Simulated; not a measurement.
# Ga2N3: a trial structure relaxed, part 2 of 3

Where does Ga2N3 go from the start given, Ga3Ni2 type (P-3m1, No. 164)?

DFT PBE, scalar-relativistic, plane waves, PAW. The steps go on from the part before.

## (3) Rough relaxation on the coarse mesh

File input.yaml:

```yaml
crystal:
  lattice:
    - [3.7254221529, 0.0, 0.0]
    - [-1.8627110765, 3.2263102242, 0.0]
    - [0.0, 0.0, 4.4981036908]
  atoms:
    - { symbol: Ga, position: [0.3333333333, 0.6666666667, 0.138] }
    - { symbol: Ga, position: [0.6666666667, 0.3333333333, 0.862] }
    - { symbol: "N", position: [0.0, 0.0, 0.0] }
    - { symbol: "N", position: [0.3333333333, 0.6666666667, 0.625] }
    - { symbol: "N", position: [0.6666666667, 0.3333333333, 0.375] }
basis:
  ecutwfc: 420
kpoints:
  mp_grid: { grid: [6, 6, 4] }
hamiltonian:
  xc: pbe
scf:
  occupations: { method: gaussian, width: 0.1 }
  lower_state_search: "off"
output:
  forces: true
  stress: true
  eigenvalues: true
relax:
  adjacent_minimum: "off"
  f_tol: 0.04
  max_steps: 70
  cell: { stress_tol: 0.4 }
```

Run with:

```
dft run input.yaml --threads 1 --pin off --max-ram 2560MiB --backend cpu --events-out ev --progress --plain --runs-dir out
```

Output:

```text
Warning: RAYON_NUM_THREADS=1 ignored (pool sized by the plan → 1); use --threads N
Engine: dft, x86_64-unknown-linux-gnu
Pseudopotentials: kind: paw
Pseudopotential: Ga, paw, valence charge 13, recommended cutoff 420 eV (normal), Ga.paw
Pseudopotential: N, paw, valence charge 5, recommended cutoff 420 eV (normal), N.paw
Functional definition: PBE
  parameter kappa = 0.804
  parameter beta = 0.06672455060314922
  exchange = pbe_x(kappa = kappa, mu = beta*pi^2/3)
  correlation = pbe_c(beta = beta)
Crystal: 5 atoms, lattice volume = 54.064 Å³
Basis set: ecut = 420 eV, 1059 PW (Γ), exchange–correlation on 50×50×64 points (8 copies of the dense FFT grid, shifted against one another)
Bands: 26, of which v1, the nominal top of the filled ones, is band 21 counted from 1 (20 counted from 0)
Symmetry: 12 space group operations
Space group: P-3m1 (ITA 164), of the structure as read, at distance tolerance 3.8e-5 Å
k-points: 24 of 144
Non-local potential: Ga, projectors of the file, l = 0: 2, l = 1: 2, l = 2: 3, l = 3: 1
Non-local potential: N, projectors of the file, l = 0: 2, l = 1: 2, l = 2: 1
PAW form: soft (Blöchl's): semilocal exchange-correlation on the pseudo side does not see the compensation charge
PAW one-centre angular grid: Ga, 590 points (default); XC on 64 Gauss nodes
PAW one-centre angular grid: N, 110 points (default); XC on 64 Gauss nodes
Initial density: superposition of atomic densities (neutral atoms: chi_scale 0, normalization atom), corrected by the library's trained network
Initial wavefunctions: pseudopotential atomic-orbital guess
Functional: x = pbe(κ = 0.804, μ = 0.2195149727645171), c = pbe(β = 0.06672455060314922)
SCF iter   1: F=—  HF=-8709.580358 eV  |F-HF|=—  |Δ(HF+E_count)|=         —  Δρ=9.29e-3  dr2=3.61e-2  ethr=1.77e-3  ⟨swp⟩=5.4  Hψ=2482  notcnv=0
preconditioner: auto → LDOS  [metal: Δε(μ)=0.061 eV  Ē_g=14.198 eV  σ=0.100 eV  W_gap=0.33  n_scr=20 (ndim 8)  ℏωp=32.3 eV  f_vac=0.029  D(μ)=2.01/eV (n_scr^D=20)  β→1.0]
SCF iter   2: F=—  HF=-8709.574542 eV  |F-HF|=—  |Δ(HF+E_count)|=   5.82e-3  Δρ=4.23e-3  dr2=1.17e-2  ethr=8.79e-5  ⟨swp⟩=2.0  Hψ=1149  notcnv=0  defer=11
SCF iter   3: F=—  HF=-8709.571900 eV  |F-HF|=—  |Δ(HF+E_count)|=   2.64e-3  Δρ=1.28e-3  dr2=9.14e-4  ethr=2.86e-5  ⟨swp⟩=2.2  Hψ=1080  notcnv=0  defer=11
SCF iter   4: F=—  HF=-8709.571643 eV  |F-HF|=—  |Δ(HF+E_count)|=   2.57e-4  Δρ=2.72e-4  dr2=3.10e-5  ethr=2.23e-6  ⟨swp⟩=2.0  Hψ=1066  notcnv=0  defer=11
SCF iter   5: F=—  HF=-8709.571684 eV  |F-HF|=—  |Δ(HF+E_count)|=   4.03e-5  Δρ=1.10e-4  dr2=5.59e-6  ethr=7.57e-8  ⟨swp⟩=2.0  Hψ=1100  notcnv=0  defer=11
SCF iter   6: F=—  HF=-8709.571684 eV  |F-HF|=—  |Δ(HF+E_count)|=   2.01e-7  Δρ=1.88e-5  dr2=1.30e-7  ethr=1.36e-8  ⟨swp⟩=2.0  Hψ=1101  notcnv=0  defer=11
SCF iter   7: F=-8709.571684 eV  HF=-8709.571684 eV  |F-HF|=6.93e-9  |Δ(HF+E_count)|=   1.13e-7  Δρ=4.54e-6  dr2=8.12e-9  ethr=2.44e-10  ⟨swp⟩=6.8  Hψ=2614  notcnv=0
SCF 1 converged in 7 iterations: F = -8709.571684 eV  dr2 = 8.12e-9
relax step   1: F+E_penalty+E_count = -8709.57168368 eV  Δ(F+E_penalty+E_count) = +0.000e0 eV  max|allowed force component| = 3.813e0 eV/Å  Δτ_max = 0.0000 Å  P = -1.766 GPa  Ω = 54.064 Å³  (7 SCF iters, dr2 threshold 1.00e-7 eV, accepted)
Crystal: 5 atoms, lattice volume = 52.328 Å³
Basis set: ecut = 420 eV, 1023 PW (Γ), exchange–correlation on 50×50×64 points (8 copies of the dense FFT grid, shifted against one another)
Initial density: handed on by an earlier stage of this run
Initial wavefunctions: those handed on with the density
SCF iter   1: F=—  HF=-8711.213720 eV  |F-HF|=—  |Δ(HF+E_count)|=         —  Δρ=5.67e-2  dr2=1.84e0  ethr=3.10e-3  ⟨swp⟩=4.8  Hψ=2380  notcnv=0
preconditioner: auto → LDOS  [metal: Δε(μ)=0.062 eV  Ē_g=14.713 eV  σ=0.100 eV  W_gap=0.32  n_scr=20 (ndim 8)  ℏωp=32.9 eV  f_vac=0.024  D(μ)=3.60/eV (n_scr^D=40)  β→1.0]
SCF iter   2: F=—  HF=-8711.019369 eV  |F-HF|=—  |Δ(HF+E_count)|=   1.94e-1  Δρ=2.57e-2  dr2=3.72e-1  ethr=3.10e-3  ⟨swp⟩=2.1  Hψ=1319  notcnv=0  defer=15
SCF iter   3: F=—  HF=-8710.983386 eV  |F-HF|=—  |Δ(HF+E_count)|=   3.60e-2  Δρ=1.31e-2  dr2=1.47e-1  ethr=9.08e-4  ⟨swp⟩=2.2  Hψ=1210  notcnv=0  defer=15
SCF iter   4: F=—  HF=-8710.944400 eV  |F-HF|=—  |Δ(HF+E_count)|=   3.90e-2  Δρ=5.74e-3  dr2=2.10e-2  ethr=3.59e-4  ⟨swp⟩=2.0  Hψ=1213  notcnv=0  defer=15
SCF iter   5: F=—  HF=-8710.939287 eV  |F-HF|=—  |Δ(HF+E_count)|=   5.11e-3  Δρ=1.56e-3  dr2=1.16e-3  ethr=5.12e-5  ⟨swp⟩=2.0  Hψ=931  notcnv=0  defer=15
SCF iter   6: F=—  HF=-8710.939054 eV  |F-HF|=—  |Δ(HF+E_count)|=   2.32e-4  Δρ=3.07e-4  dr2=2.32e-5  ethr=2.83e-6  ⟨swp⟩=2.0  Hψ=1096  notcnv=0  defer=15
SCF iter   7: F=—  HF=-8710.939130 eV  |F-HF|=—  |Δ(HF+E_count)|=   7.53e-5  Δρ=6.97e-5  dr2=1.82e-6  ethr=5.67e-8  ⟨swp⟩=2.4  Hψ=1129  notcnv=0  defer=15
SCF iter   8: F=-8710.939130 eV  HF=-8710.939130 eV  |F-HF|=7.63e-9  |Δ(HF+E_count)|=   3.73e-7  Δρ=8.90e-6  dr2=2.75e-8  ethr=1.22e-9  ⟨swp⟩=8.2  Hψ=2955  notcnv=0
SCF 2 converged in 8 iterations: F = -8710.939130 eV  dr2 = 2.75e-8
relax step   2: F+E_penalty+E_count = -8710.93913020 eV  Δ(F+E_penalty+E_count) = -1.367e0 eV  max|allowed force component| = 2.739e0 eV/Å  Δτ_max = 0.1590 Å  P = -2.097 GPa  Ω = 52.328 Å³  energy of the carried Pulay correction = +5.665e-3 eV  (8 SCF iters, dr2 threshold 5.00e-7 eV, accepted)
Crystal: 5 atoms, lattice volume = 50.575 Å³
Basis set: ecut = 420 eV, 987 PW (Γ), exchange–correlation on 50×50×64 points (8 copies of the dense FFT grid, shifted against one another)
SCF iter   1: F=—  HF=-8712.447717 eV  |F-HF|=—  |Δ(HF+E_count)|=         —  Δρ=6.22e-2  dr2=1.94e0  ethr=3.10e-3  ⟨swp⟩=4.5  Hψ=2329  notcnv=0
preconditioner: auto → LDOS  [metal: Δε(μ)=0.039 eV  Ē_g=15.219 eV  σ=0.100 eV  W_gap=0.22  n_scr=20 (ndim 8)  ℏωp=33.4 eV  f_vac=0.019  D(μ)=2.77/eV (n_scr^D=22)  β→1.0]
SCF iter   2: F=—  HF=-8712.221437 eV  |F-HF|=—  |Δ(HF+E_count)|=   2.26e-1  Δρ=2.83e-2  dr2=4.40e-1  ethr=3.10e-3  ⟨swp⟩=2.1  Hψ=1395  notcnv=0  defer=14
SCF iter   3: F=—  HF=-8712.152225 eV  |F-HF|=—  |Δ(HF+E_count)|=   6.92e-2  Δρ=1.39e-2  dr2=1.87e-1  ethr=1.07e-3  ⟨swp⟩=2.3  Hψ=1206  notcnv=0  defer=14
SCF iter   4: F=—  HF=-8712.108425 eV  |F-HF|=—  |Δ(HF+E_count)|=   4.38e-2  Δρ=5.12e-3  dr2=1.27e-2  ethr=4.57e-4  ⟨swp⟩=2.0  Hψ=1206  notcnv=0  defer=14
SCF iter   5: F=—  HF=-8712.105860 eV  |F-HF|=—  |Δ(HF+E_count)|=   2.56e-3  Δρ=1.67e-3  dr2=1.01e-3  ethr=3.09e-5  ⟨swp⟩=2.2  Hψ=1144  notcnv=0  defer=14
SCF iter   6: F=—  HF=-8712.105355 eV  |F-HF|=—  |Δ(HF+E_count)|=   5.05e-4  Δρ=3.55e-4  dr2=3.14e-5  ethr=2.47e-6  ⟨swp⟩=2.0  Hψ=1110  notcnv=0  defer=14
SCF iter   7: F=—  HF=-8712.105416 eV  |F-HF|=—  |Δ(HF+E_count)|=   6.05e-5  Δρ=6.31e-5  dr2=1.00e-6  ethr=7.66e-8  ⟨swp⟩=2.0  Hψ=1063  notcnv=0  defer=14
SCF iter   8: F=-8712.105417 eV  HF=-8712.105417 eV  |F-HF|=1.16e-9  |Δ(HF+E_count)|=   1.12e-6  Δρ=6.29e-6  dr2=8.12e-9  ethr=1.22e-9  ⟨swp⟩=7.3  Hψ=2863  notcnv=0
SCF 3 converged in 8 iterations: F = -8712.105417 eV  dr2 = 8.12e-9
relax step   3: F+E_penalty+E_count = -8712.10541709 eV  Δ(F+E_penalty+E_count) = -1.166e0 eV  max|allowed force component| = 1.129e0 eV/Å  Δτ_max = 0.1944 Å  P = +1.314 GPa  Ω = 50.575 Å³  energy of the carried Pulay correction = +1.158e-2 eV  (8 SCF iters, dr2 threshold 5.00e-7 eV, accepted)
[... from here on, the SCF cycles and remarks between the steps are left out ...]
relax step   4: F+E_penalty+E_count = -8712.38053958 eV  Δ(F+E_penalty+E_count) = -2.751e-1 eV  max|allowed force component| = 2.590e-1 eV/Å  Δτ_max = 0.1080 Å  P = -0.827 GPa  Ω = 51.459 Å³  energy of the carried Pulay correction = +8.570e-3 eV  (7 SCF iters, dr2 threshold 5.00e-7 eV, accepted)
relax step   5: F+E_penalty+E_count = -8712.57101160 eV  Δ(F+E_penalty+E_count) = -1.905e-1 eV  max|allowed force component| = 3.637e-1 eV/Å  Δτ_max = 0.0784 Å  P = +2.810 GPa  Ω = 51.116 Å³  energy of the carried Pulay correction = +9.732e-3 eV  (8 SCF iters, dr2 threshold 5.00e-7 eV, accepted)
relax step   6: F+E_penalty+E_count = -8712.75710742 eV  Δ(F+E_penalty+E_count) = -1.861e-1 eV  max|allowed force component| = 4.773e-1 eV/Å  Δτ_max = 0.0584 Å  P = +0.055 GPa  Ω = 52.203 Å³  energy of the carried Pulay correction = +6.082e-3 eV  (8 SCF iters, dr2 threshold 5.00e-7 eV, accepted)
relax step   7: F+E_penalty+E_count = -8712.94232476 eV  Δ(F+E_penalty+E_count) = -1.852e-1 eV  max|allowed force component| = 5.167e-1 eV/Å  Δτ_max = 0.0549 Å  P = +1.235 GPa  Ω = 51.858 Å³  energy of the carried Pulay correction = +7.231e-3 eV  (7 SCF iters, dr2 threshold 5.00e-7 eV, accepted)
relax step   8: F+E_penalty+E_count = -8713.03707346 eV  Δ(F+E_penalty+E_count) = -9.475e-2 eV  max|allowed force component| = 1.394e-1 eV/Å  Δτ_max = 0.0809 Å  P = -2.097 GPa  Ω = 52.196 Å³  energy of the carried Pulay correction = +6.104e-3 eV  (8 SCF iters, dr2 threshold 5.00e-7 eV, accepted)
relax step   9: F+E_penalty+E_count = -8713.04631172 eV  Δ(F+E_penalty+E_count) = -9.238e-3 eV  max|allowed force component| = 6.322e-2 eV/Å  Δτ_max = 0.0071 Å  P = +0.348 GPa  Ω = 51.645 Å³  energy of the carried Pulay correction = +7.945e-3 eV  (7 SCF iters, dr2 threshold 5.00e-7 eV, accepted)
relax step  10: F+E_penalty+E_count = -8713.04721581 eV  Δ(F+E_penalty+E_count) = -9.041e-4 eV  max|allowed force component| = 1.158e-2 eV/Å  Δτ_max = 0.0044 Å  P = -0.005 GPa  Ω = 51.679 Å³  energy of the carried Pulay correction = +7.833e-3 eV  (6 SCF iters, dr2 threshold 5.00e-7 eV, accepted)
relax step  11: F+E_penalty+E_count = -8713.21428279 eV  Δ(F+E_penalty+E_count) = -1.671e-1 eV  max|allowed force component| = 3.080e-2 eV/Å  Δτ_max = 0.0000 Å  P = +2.972 GPa  Ω = 51.679 Å³  stress off target by 8.49e0 GPa  SCF on the basis re-selected at this cell (its energy is not comparable with the rows above)  (8 SCF iters)
relax step  12: F+E_penalty+E_count = -8713.29034386 eV  Δ(F+E_penalty+E_count) = -7.606e-2 eV  max|allowed force component| = 1.134e-1 eV/Å  Δτ_max = 0.0297 Å  P = +1.824 GPa  Ω = 52.328 Å³  energy of the carried Pulay correction = -1.387e-3 eV  (8 SCF iters, dr2 threshold 5.00e-7 eV, accepted)
relax step  13: F+E_penalty+E_count = -8713.31302095 eV  Δ(F+E_penalty+E_count) = -2.268e-2 eV  max|allowed force component| = 7.158e-2 eV/Å  Δτ_max = 0.0085 Å  P = -0.332 GPa  Ω = 53.536 Å³  energy of the carried Pulay correction = -4.764e-3 eV  (8 SCF iters, dr2 threshold 5.00e-7 eV, accepted)
relax step  14: F+E_penalty+E_count = -8713.31323922 eV  Δ(F+E_penalty+E_count) = -2.183e-4 eV  max|allowed force component| = 5.730e-2 eV/Å  Δτ_max = 0.0123 Å  P = +0.315 GPa  Ω = 53.561 Å³  energy of the carried Pulay correction = -4.791e-3 eV  (6 SCF iters, dr2 threshold 4.93e-7 eV, accepted)
relax step  15: F+E_penalty+E_count = -8713.31362573 eV  Δ(F+E_penalty+E_count) = -3.865e-4 eV  max|allowed force component| = 2.192e-3 eV/Å  Δτ_max = 0.0055 Å  P = -0.025 GPa  Ω = 53.579 Å³  energy of the carried Pulay correction = -4.876e-3 eV  (6 SCF iters, dr2 threshold 2.05e-7 eV, accepted)
relax step  16: F+E_penalty+E_count = -8713.33089843 eV  Δ(F+E_penalty+E_count) = -1.727e-2 eV  max|allowed force component| = 4.836e-3 eV/Å  Δτ_max = 0.0000 Å  P = +0.386 GPa  Ω = 53.579 Å³  stress off target by 1.17e0 GPa  SCF on the basis re-selected at this cell (its energy is not comparable with the rows above)  (7 SCF iters)
relax step  17: F+E_penalty+E_count = -8713.33285108 eV  Δ(F+E_penalty+E_count) = -1.953e-3 eV  max|allowed force component| = 1.423e-3 eV/Å  Δτ_max = 0.0066 Å  P = +0.101 GPa  Ω = 53.958 Å³  energy of the carried Pulay correction = -1.280e-3 eV  (7 SCF iters, dr2 threshold 5.00e-7 eV, accepted)
Basis set: ecut = 420 eV, 1077 PW (Γ), exchange–correlation on 48×48×90 points (8 copies of the dense FFT grid, shifted against one another)
iter 1 solved again at ethr=3.64e-8 eV; its pass at ethr=3.10e-3 eV (dr2=1.49e-5 eV) is discarded
SCF iter   1: F=—  HF=-8713.333625 eV  |F-HF|=—  |Δ(HF+E_count)|=         —  Δρ=2.99e-4  dr2=1.50e-6  ethr=3.64e-8  ⟨swp⟩=3.0  Hψ=4108  notcnv=0
preconditioner: auto → LDOS  [metal: Δε(μ)=0.073 eV  Ē_g=15.004 eV  σ=0.100 eV  W_gap=0.39  n_scr=22 (ndim 8)  ℏωp=32.4 eV  f_vac=0.015  D(μ)=4.56/eV (n_scr^D=48)  β→1.0]
SCF iter   2: F=—  HF=-8713.334102 eV  |F-HF|=—  |Δ(HF+E_count)|=   4.77e-4  Δρ=1.69e-5  dr2=1.28e-7  ethr=3.66e-9  ⟨swp⟩=2.0  Hψ=1118  notcnv=0
SCF iter   3: F=—  HF=-8713.334102 eV  |F-HF|=—  |Δ(HF+E_count)|=   2.42e-8  Δρ=1.24e-5  dr2=6.88e-8  ethr=3.13e-10  ⟨swp⟩=2.0  Hψ=1119  notcnv=0
SCF iter   4: F=—  HF=-8713.334102 eV  |F-HF|=—  |Δ(HF+E_count)|=   2.70e-8  Δρ=5.12e-6  dr2=2.05e-8  ethr=1.68e-10  ⟨swp⟩=2.0  Hψ=922  notcnv=0
SCF iter   5: F=—  HF=-8713.334102 eV  |F-HF|=—  |Δ(HF+E_count)|=   3.73e-9  Δρ=2.64e-6  dr2=5.22e-9  ethr=5.01e-11  ⟨swp⟩=2.0  Hψ=1000  notcnv=0
SCF iter   6: F=-8713.334102 eV  HF=-8713.334102 eV  |F-HF|=3.57e-10  |Δ(HF+E_count)|=   2.26e-9  Δρ=7.23e-7  dr2=4.60e-10  ethr=7.80e-12  ⟨swp⟩=4.0  Hψ=2152  notcnv=0
SCF 18 converged in 6 iterations: F = -8713.334102 eV  dr2 = 4.60e-10
relax step  18: F+E_penalty+E_count = -8713.33410228 eV  Δ(F+E_penalty+E_count) = -1.251e-3 eV  max|allowed force component| = 1.432e-3 eV/Å  Δτ_max = 0.0000 Å  P = +0.097 GPa  Ω = 53.958 Å³  stress off target by 3.36e-1 GPa  SCF on the basis re-selected at this cell (its energy is not comparable with the rows above)  (6 SCF iters)
basis re-selected at this cell: Δ(F+E_penalty+E_count) = -1.251e-3 eV, ΔP = -0.004 GPa vs the last step (what re-selecting the basis moved, of the pressure what is left beyond the Pulay correction that the steps carried, after the strain that the cell walked since its last selection, with what the two solves' SCF thresholds leave and, on support functions, any second-order correction that the steps lacked; it is no measure of the basis error at this ecutwfc). The dense FFT grid was sized anew with the basis: this SCF ran on 24×24×45 points, the steps before it on 24×24×40, so part of this shift can come from that change (see relax.cell in the input reference). This SCF's stress stands 3.36e-1 GPa from its target on what of the cell is left free (relax.cell.stress_tol is 4.00e-1 GPa) and its largest allowed force component is 1.43e-3 eV/Å (relax.f_tol is 4.00e-2 eV/Å): within both
SCF converged after 6 iterations
Free energy (F): -8713.334102 eV
Harris-Foulkes:  -8713.334102 eV  (|F-HF|=3.57e-10)
Internal energy: -8713.311315 eV  (E = F + TS)
E sigma→0 (E₀):  -8713.322709 eV
Entropy (-TS):   -0.022787 eV (-4.557 meV/atom)
Fermi energy:    9.140216 eV
--- Per-component energies (eV) ---
  E_band       = -24.369192
  E_kinetic    = 610.417107
  E_local      = -4063.255207  (includes V_loc(G=0)·N_el)
  E_nonlocal   = 998.956793
  E_hartree    = 1831.698969
  E_xc         = -312.398284
  E_vxc        = -337.710616  (∫ρ·V_xc dr)
  E_paw        = -4368.452244  (= ΣΔE_a)
  E_vpaw       = -896.175569  (= ΣTr[D̂ρ^β])
  E_aug_tail   = 0.000138  (compensation charges beyond the density's cutoff)
  E_ewald      = -3410.278587
  E_smearing   = -0.022787  (= −TS)
  E_closure    = -0.000000  (closes the sum)
  Σ components = -8713.334102   (vs F -8713.334102, Δ=0.00e0)
--- Forces (eV/Å), atoms counted from 1 ---
  atom   1  Ga    -0.00000000    -0.00000000    -0.00081745
  atom   2  Ga     0.00000000     0.00000000     0.00081745
  atom   3  N     -0.00000000     0.00000000     0.00000000
  atom   4  N     -0.00000000    -0.00000000    -0.00143157
  atom   5  N      0.00000000     0.00000000     0.00143157
  max |Σ_I F_I| component: 5.55e-17 eV/Å
--- Stress (GPa, compression-positive) ---
       -0.022276       0.000000      -0.000000
        0.000000      -0.022276      -0.000000
       -0.000000      -0.000000       0.336391
  P = ⅓ Tr σ = 0.0973 GPa (0.973 kbar)
--- Band table (eV; the first three rows and the last of 24) ---
  k-point 0: bands = ["-7.3333", "-6.0252", "-4.6886", "-4.6524", "-4.6524", "-4.6275", "-4.6275", "-4.4209", "-4.4209", "-4.3827", "-4.3827", "-3.7871", "-3.6254", "5.2297", "6.1281", "8.0029", "8.0029", "8.5596", "8.5596", "8.7017", "8.7017", "10.2999", "12.5627", "14.4202", "15.8848", "19.0673"]
  k-point 1: bands = ["-7.1846", "-6.2561", "-4.7073", "-4.6612", "-4.6612", "-4.6192", "-4.6192", "-4.4197", "-4.4197", "-4.3833", "-4.3833", "-4.2067", "-3.0012", "4.5560", "7.0282", "8.0307", "8.0307", "8.5594", "8.5594", "8.6720", "8.6720", "9.5763", "13.2264", "14.3308", "15.4825", "18.6577"]
  k-point 2: bands = ["-6.8614", "-6.6634", "-4.7277", "-4.6673", "-4.6673", "-4.6136", "-4.6136", "-4.4183", "-4.4183", "-4.3841", "-4.3841", "-4.3384", "-2.6544", "4.1465", "8.0616", "8.0616", "8.2263", "8.4076", "8.5553", "8.5553", "8.6431", "8.6431", "13.8418", "14.4892", "14.8025", "18.4048"]
  k-point 23: bands = ["-5.8324", "-5.8324", "-5.1741", "-4.5605", "-4.5200", "-4.5200", "-4.4207", "-4.4207", "-4.3944", "-4.3880", "-3.0370", "-2.6399", "-2.6399", "2.5670", "2.5670", "3.6393", "6.3423", "6.7888", "6.7888", "8.1794", "8.1794", "8.8607", "15.4999", "15.4999", "19.3158", "19.3158"]
--- Relaxed structure (15 steps of the walk, 15 accepted, 3 SCFs on fresh bases) ---
  F+E_penalty+E_count = -8713.33410228 eV   max|allowed force component| = 1.432e-3 eV/Å   (the final SCF, on the basis selected at the relaxed cell)
  cell:  # Å, volume = 53.9576 Å³
    - [3.210068511655992, 2.487416365617622e-11, 1.7203887782862779e-32]
    - [-1.6050342558495376, 2.780000878970156, -1.4517724837491944e-32]
    - [2.0772107953616857e-32, -8.247748746289048e-33, 6.04635038113697]
  atoms:
    - { symbol: Ga, position: [0.3333333333333332, 0.6666666666666665, 0.2316011817785001] }
    - { symbol: Ga, position: [0.6666666666666665, 0.33333333333333326, 0.7683988182214996] }
    - { symbol: N, position: [-7.588099980176778e-36, -8.755194186152654e-35, 1.1569698667850948e-18] }
    - { symbol: N, position: [0.3333333333333332, 0.6666666666666665, 0.6688717489578276] }
    - { symbol: N, position: [0.6666666666666665, 0.33333333333333326, 0.33112825104217214] }
```

Run time: 42 s. Hardware: 1 thread of Intel Xeon Platinum 8488C (Sapphire Rapids), shared host; peak memory 0.38 GiB.

Step by step:

| step | energy from step 1 (eV/cell) | largest force component (eV/Å) | pressure (GPa) | volume (Å³) |
| --- | --- | --- | --- | --- |
| 1 | 0.0000 | 3.8131 | -1.77 | 54.06 |
| 2 | -1.3674 | 2.7385 | -2.10 | 52.33 |
| 3 | -2.5337 | 1.1287 | 1.31 | 50.58 |
| 4 | -2.8089 | 0.2590 | -0.83 | 51.46 |
| 5 | -2.9993 | 0.3637 | 2.81 | 51.12 |
| 6 | -3.1854 | 0.4773 | 0.05 | 52.20 |
| 7 | -3.3706 | 0.5167 | 1.24 | 51.86 |
| 8 | -3.4654 | 0.1394 | -2.10 | 52.20 |
| 9 | -3.4746 | 0.0632 | 0.35 | 51.65 |
| 10 | -3.4755 | 0.0116 | 0.00 | 51.68 |
| 11 | -3.6426 | 0.0308 | 2.97 | 51.68 |
| 12 | -3.7187 | 0.1134 | 1.82 | 52.33 |
| 13 | -3.7413 | 0.0716 | -0.33 | 53.54 |
| 14 | -3.7416 | 0.0573 | 0.31 | 53.56 |
| 15 | -3.7419 | 0.0022 | -0.02 | 53.58 |
| 16 | -3.7592 | 0.0048 | 0.39 | 53.58 |
| 17 | -3.7612 | 0.0014 | 0.10 | 53.96 |
| 18 | -3.7624 | 0.0014 | 0.10 | 53.96 |

Step 1 is the start. Steps 11, 16, 18 each repeat the geometry before them on a plane-wave basis chosen anew, so the energy can jump there without any move.

|  | before | after | change |
| --- | --- | --- | --- |
| a (Å) | 3.725 | 3.210 | -13.8 % |
| b (Å) | 3.725 | 3.210 | -13.8 % |
| c (Å) | 4.498 | 6.046 | +34.4 % |
| volume (Å³/atom) | 10.81 | 10.79 | -0.2 % |
| shortest distance (Å) | 2.191 | 1.949 | -11.0 % |
| space group (0.01 Å) | P-3m1 | P-3m1 | same |

Forces and stress were held to the start's 12 operations: a distortion of lower symmetry was not tested.

(Continued in part 3 of 3.)
